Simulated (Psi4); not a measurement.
# GeF4 (tetrafluorogermane) at B3LYP/def2-SVP

What is the vertical ionisation energy of GeF4 (tetrafluorogermane) at B3LYP/def2-SVP? Input form: a Python script.

Program for the calculation: Psi4 1.11.

5 further runs of the same task are left out: 5 that didn't finish.

## 1. The molecule

The species is GeF4 (5 atoms), meant as a singlet with charge 0. SMILES: `[F][Ge]([F])([F])[F]`. The coordinates come from a PBE0-D4/def2-TZVP relaxation.

Bond lengths: F1–Ge2 1.691 Å, Ge2–F3 1.691 Å, Ge2–F4 1.692 Å, Ge2–F5 1.691 Å. Angles: F1–Ge2–F3 109.5°, F1–Ge2–F4 109.5°, F1–Ge2–F5 109.5°, F3–Ge2–F4 109.5°, F3–Ge2–F5 109.5°, F4–Ge2–F5 109.5°.

## 2. The energy at B3LYP/def2-SVP

Contents of calc.py:

```python
import psi4

psi4.set_memory('2200 MB')
psi4.set_num_threads(1)
psi4.set_output_file('output.dat', False)

molecule = psi4.geometry("""
F     -0.454480     0.095450     1.626500
Ge     0.000000     0.000000     0.000000
F      1.278170    -1.095570    -0.164850
F     -1.316060    -0.525960    -0.923330
F      0.492370     1.526090    -0.538320
symmetry c1
""")

psi4.set_options({
    'basis': 'def2-SVP',
    'puream': True,
    'e_convergence': 1e-09,
    'd_convergence': 1e-08,
    'scf_type': 'pk',
    'dft_radial_points': 99,
    'dft_spherical_points': 590,
})

E = psi4.energy("B3LYP")
print(f'B3LYP energy: {E:.10f} Eh')
for k, v in sorted(psi4.core.scalar_variables().items()):
    print(f'{k:45s} {v:18.10f}')
```

The run is started by

```console
$ python calc.py
```

output.dat:

```text
[...]
  Running in c1 symmetry.
[...]
  Nuclear repulsion =  453.504144493716979
[...]
  Multiplicity = 1
[...]
  Nalpha       = 34
  Nbeta        = 34
[...]
    Number of basis functions: 88
[...]
   @RKS iter   1: -2474.91962366643702   -2.44173e+00   2.63533e-02 DIIS/ADIIS
[...]
   @RKS iter   9: -2475.97204883211089   -3.91083e-11   4.33510e-09 DIIS
[...]
    Orbital Energies [Eh]
    ---------------------
    Doubly Occupied:
       1A   -398.831596     2A    -49.889649     3A    -44.424301
       4A    -44.424301     5A    -44.424300     6A    -24.722167
       7A    -24.722107     8A    -24.722106     9A    -24.722105
      10A     -6.354022    11A     -4.528345    12A     -4.528344
      13A     -4.528344    14A     -1.367476    15A     -1.367475
      16A     -1.367474    17A     -1.349513    18A     -1.349512
      19A     -1.219905    20A     -1.171782    21A     -1.171781
      22A     -1.171777    23A     -0.623664    24A     -0.527089
      25A     -0.527088    26A     -0.527086    27A     -0.467041
      28A     -0.467038    29A     -0.460184    30A     -0.460184
      31A     -0.460182    32A     -0.443071    33A     -0.443070
      34A     -0.443069
[...]
  @RKS Final Energy: -2475.97204883211089
   => Energetics <=
    Nuclear Repulsion Energy =            453.5041444937169786
    One-Electron Energy =               -4353.5128663028008305
    Two-Electron Energy =                1521.6074846078413429
    DFT Exchange-Correlation Energy =     -97.5708116308683202
    Empirical Dispersion Energy =           0.0000000000000000
    VV10 Nonlocal Energy =                  0.0000000000000000
    Total Energy =                      -2475.9720488321108860
[...]
 Multipole Moments:
 ------------------------------------------------------------------------------------
     Multipole            Electronic (a.u.)      Nuclear  (a.u.)        Total (a.u.)
 ------------------------------------------------------------------------------------
 L = 1.  Multiply by 2.5417464519 to convert [e a0] to [Debye]
 Dipole X            :          0.0000046            0.0000000            0.0000046
 Dipole Y            :         -0.0000078            0.0000072           -0.0000005
 Dipole Z            :          0.0000056            0.0000000            0.0000056
 Magnitude           :                                                    0.0000072
[...]
```

Standard output:

```text
B3LYP energy: -2475.9720488321 Eh
CURRENT ENERGY                                  -2475.9720488321
CURRENT REFERENCE ENERGY                        -2475.9720488321
DD SOLVATION ENERGY                                 0.0000000000
DFT FUNCTIONAL TOTAL ENERGY                     -2475.9720488321
DFT TOTAL ENERGY                                -2475.9720488321
DFT VV10 ENERGY                                     0.0000000000
DFT XC ENERGY                                     -97.5708116309
GRID ELECTRONS ALPHA                               33.9999990587
GRID ELECTRONS BETA                                33.9999990587
GRID ELECTRONS TOTAL                               67.9999981175
NUCLEAR REPULSION ENERGY                          453.5041444937
ONE-ELECTRON ENERGY                             -4353.5128663028
PCM POLARIZATION ENERGY                             0.0000000000
PE ENERGY                                           0.0000000000
SCF ITERATION ENERGY                            -2475.9720488321
SCF ITERATIONS                                      9.0000000000
SCF TOTAL ENERGY                                -2475.9720488321
TWO-ELECTRON ENERGY                              1521.6074846078
XC GRID RADIAL POINTS                              99.0000000000
XC GRID SPHERICAL POINTS                          590.0000000000
XC GRID TOTAL POINTS                           280845.0000000000
```

Wall time 11 s (1 thread of AMD EPYC 7R43 (Zen 3), shared host); peak memory 0.83 GiB.

## 3. The doublet cation: energy and gradient at UB3LYP/def2-SVP

Contents of f4ge.py:

```python
import psi4

psi4.set_memory('2200 MB')
psi4.set_num_threads(1)
psi4.core.set_output_file('output.dat', False)

geom = psi4.geometry("""
1 2
F     -0.85884273     0.18037436     3.07363954
Ge     0.00000000     0.00000000     0.00000000
F      2.41539124    -2.07032725    -0.31152135
F     -2.48699296    -0.99392035    -1.74484082
F      0.93044445     2.88389214    -1.01727737
units au
symmetry c1
""")

options = {'basis': 'def2-SVP', 'reference': 'uks', 'puream': True, 'e_convergence': 1e-09, 'd_convergence': 1e-08, 'scf_type': 'pk', 'dft_radial_points': 99, 'dft_spherical_points': 590, 'maxiter': 100}
psi4.set_options(options)

result, w = psi4.gradient("B3LYP", return_wfn=True)
psi4.oeprop(w, "MAYER_INDICES", "DIPOLE", "MULLIKEN_CHARGES", title="B3LYP")
print('gradient / Eh bohr^-1')
print(result.np.round(6))
print(f'energy = {w.energy():.10f} Eh')
for k, v in sorted(psi4.core.scalar_variables().items()):
    print(f'{k:45s} {v:18.10f}')
```

The run is started by

```console
$ python f4ge.py
```

output.dat, cut to the lines that bear on the results:

```text
[...]
  Running in c1 symmetry.
[...]
  Nuclear repulsion =  453.504144991103203
[...]
  Multiplicity = 2
[...]
  Nalpha       = 34
  Nbeta        = 33
[...]
    Number of basis functions: 88
[...]
   @UKS iter   1: -2474.36281956568928   -1.88492e+00   2.64354e-02 ADIIS/DIIS
[...]
   @UKS iter  48: -2475.42170945440466   -1.50067e-11   8.04452e-09 DIIS
[...]
   @S^2 Observed:                7.553321803E-01
[...]
  @UKS Final Energy: -2475.42170945440466
   => Energetics <=
    Nuclear Repulsion Energy =            453.5041449911032032
    One-Electron Energy =               -4333.4016454724660434
    Two-Electron Energy =                1501.6400256880351662
    DFT Exchange-Correlation Energy =     -97.1642346610771312
    Empirical Dispersion Energy =           0.0000000000000000
    VV10 Nonlocal Energy =                  0.0000000000000000
    Total Energy =                      -2475.4217094544046631
[...]
  -Total Gradient:
     Atom            X                  Y                   Z
    ------   -----------------  -----------------  -----------------
       1        0.003973517933    -0.002018693017    -0.022177216664
       2        0.000003835707    -0.000003601248     0.000004502545
       3       -0.015710467479     0.016134597655     0.001327846960
       4        0.016279209524     0.006918398920     0.014121160037
       5       -0.004520156924    -0.021152946951     0.006725504484
[...]
 Multipole Moments:
 ------------------------------------------------------------------------------------
     Multipole            Electronic (a.u.)      Nuclear  (a.u.)        Total (a.u.)
 ------------------------------------------------------------------------------------
 L = 1.  Multiply by 2.5417464519 to convert [e a0] to [Debye]
 Dipole X            :          0.0000196            0.0000000            0.0000196
 Dipole Y            :         -0.0000782            0.0000072           -0.0000710
 Dipole Z            :          0.0000250           -0.0000000            0.0000250
 Magnitude           :                                                    0.0000777
[...]
  Mulliken Charges: (a.u.)
   Center  Symbol    Alpha    Beta     Spin     Total
       1     F     4.69372  4.42112  0.27260 -0.11484
       2    GE    15.22513 15.31550 -0.09037  1.45937
       3     F     4.69372  4.42111  0.27261 -0.11483
[...]
```

On the terminal:

```text
gradient / Eh bohr^-1
[[ 3.9740e-03 -2.0190e-03 -2.2177e-02]
 [ 4.0000e-06 -4.0000e-06  5.0000e-06]
 [-1.5710e-02  1.6135e-02  1.3280e-03]
 [ 1.6279e-02  6.9180e-03  1.4121e-02]
 [-4.5200e-03 -2.1153e-02  6.7260e-03]]
energy = -2475.4217094544 Eh
CURRENT ENERGY                                  -2475.4217094544
CURRENT REFERENCE ENERGY                        -2475.4217094544
DD SOLVATION ENERGY                                 0.0000000000
DFT FUNCTIONAL TOTAL ENERGY                     -2475.4217094544
DFT TOTAL ENERGY                                -2475.4217094544
DFT VV10 ENERGY                                     0.0000000000
DFT XC ENERGY                                     -97.1642346611
GRID ELECTRONS ALPHA                               33.9999990346
GRID ELECTRONS BETA                                32.9999987653
GRID ELECTRONS TOTAL                               66.9999977999
NUCLEAR REPULSION ENERGY                          453.5041449911
ONE-ELECTRON ENERGY                             -4333.4016454725
PCM POLARIZATION ENERGY                             0.0000000000
PE ENERGY                                           0.0000000000
SCF ITERATION ENERGY                            -2475.4217094544
SCF ITERATIONS                                     48.0000000000
SCF TOTAL ENERGY                                -2475.4217094544
TWO-ELECTRON ENERGY                              1501.6400256880
XC GRID RADIAL POINTS                              99.0000000000
XC GRID SPHERICAL POINTS                          590.0000000000
XC GRID TOTAL POINTS                           280845.0000000000
```

Wall time 66 s (1 thread of AMD EPYC 7R43 (Zen 3), shared host); peak memory 0.83 GiB.

## 4. Results

At B3LYP/def2-SVP:

| quantity | value |
| --- | --- |
| singlet GeF4: total energy | -2475.97205 Eh |
| singlet GeF4: dipole moment | 0.00 D |
| singlet GeF4: HOMO energy | -12.06 eV |
| singlet GeF4: LUMO energy | -1.97 eV |
| singlet GeF4: HOMO–LUMO gap | 10.08 eV |
| doublet cation: total energy | -2475.42171 Eh |
| doublet cation: HOMO energy (highest over α and β) | -19.34 eV |
| doublet cation: LUMO energy (lowest over α and β) | -17.90 eV |
| doublet cation: ⟨S²⟩ | 0.755 |
| doublet cation: largest force on an atom | 1.165 eV/Å |
| vertical ionisation energy (to the doublet cation) | 14.975 eV |

In words: Removing an electron at fixed nuclei costs 14.98 eV (345 kcal/mol). The negative HOMO energy of the first species, 12.06 eV, lies 2.92 eV below that difference.
